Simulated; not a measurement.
What does this script print? It uses the DFT code, driven from Python.

Script `tae.py`:
```python
from collections import Counter

import dft as az
from ase import Atoms


def total_energy(molecule, charge=0, unpaired=0):
    calc = (
        molecule.calculation()
        .basis(gaussian="cc-pVDZ")
        .functional("r2scan", dispersion="d3bj")
    )
    if charge:
        calc = calc.charge(charge)
    if unpaired:
        calc = calc.spin("collinear", total=unpaired)
    report = calc.run().report
    if report["published_state_doubts"]:
        print("  doubts:", report["published_state_doubts"])
    return report["free_energy_ev"]


def main() -> None:
    atoms = Atoms(["O", "B", "O", "F", "H", "H"], positions=[
        (-0.8926, 0.9008, -0.1265),
        (-0.1233, -0.2628, -0.0783),
        (1.2383, -0.1739, 0.3457),
        (-0.609, -1.5263, -0.4534),
        (-0.8043, 1.2869, -1.0733),
        (1.2329, -0.2887, 1.3395),
    ])
    mol = az.Crystal.molecule_from_ase(atoms)

    unpaired = {"O": 2, "B": 1, "F": 1, "H": 1}
    counts = Counter(site.symbol for site in mol.cartesian_sites)
    atom_energy = {s: total_energy(az.Crystal.molecule().atom(s, (0, 0, 0)), 0, unpaired[s]) for s in counts}
    whole = total_energy(mol, 0, 0)
    for s, e in atom_energy.items():
        print(f"{s:2s} x{counts[s]}  {e:14.5f} eV")
    print(f"BFH2O2: {whole:.5f} eV")
    split = sum(counts[s] * e for s, e in atom_energy.items()) - whole
    print(f"atomisation energy (no zero-point term): {split:.3f} eV, {split / sum(counts.values()):.3f} eV an atom")


if __name__ == "__main__":
    main()
```

```console
$ python tae.py
DeckWarning: the engine holds no damping parameters fitted to this dispersion correction and functional, so the run takes those fitted to r2scan beside the three-body term, which d3bj leaves out (hamiltonian.dispersion, under Limitations)
O  x2     -2041.73156 eV
B  x1      -670.32969 eV
F  x1     -2712.59777 eV
H  x2       -13.58415 eV
BFH2O2: -7520.06076 eV
atomisation energy (no zero-point term): 26.502 eV, 4.417 eV an atom
```
(Warnings from the package without file and line.)

26.502 eV from the electronic energies, without the zero-point term.

What to keep in mind:
- The settings weren't tested for convergence.
- The geometry is a force-field or estimated start, not a minimum of this method, and the basis set is short of its limit. All parts are taken at fixed geometry, without zero-point energy.
- A dispersion term here runs with damping parameters fitted for another variant or functional.
- The whole script took 4.6 s on 1 thread of Arm Neoverse V1, with other jobs on the host, peak memory 0.18 GiB.
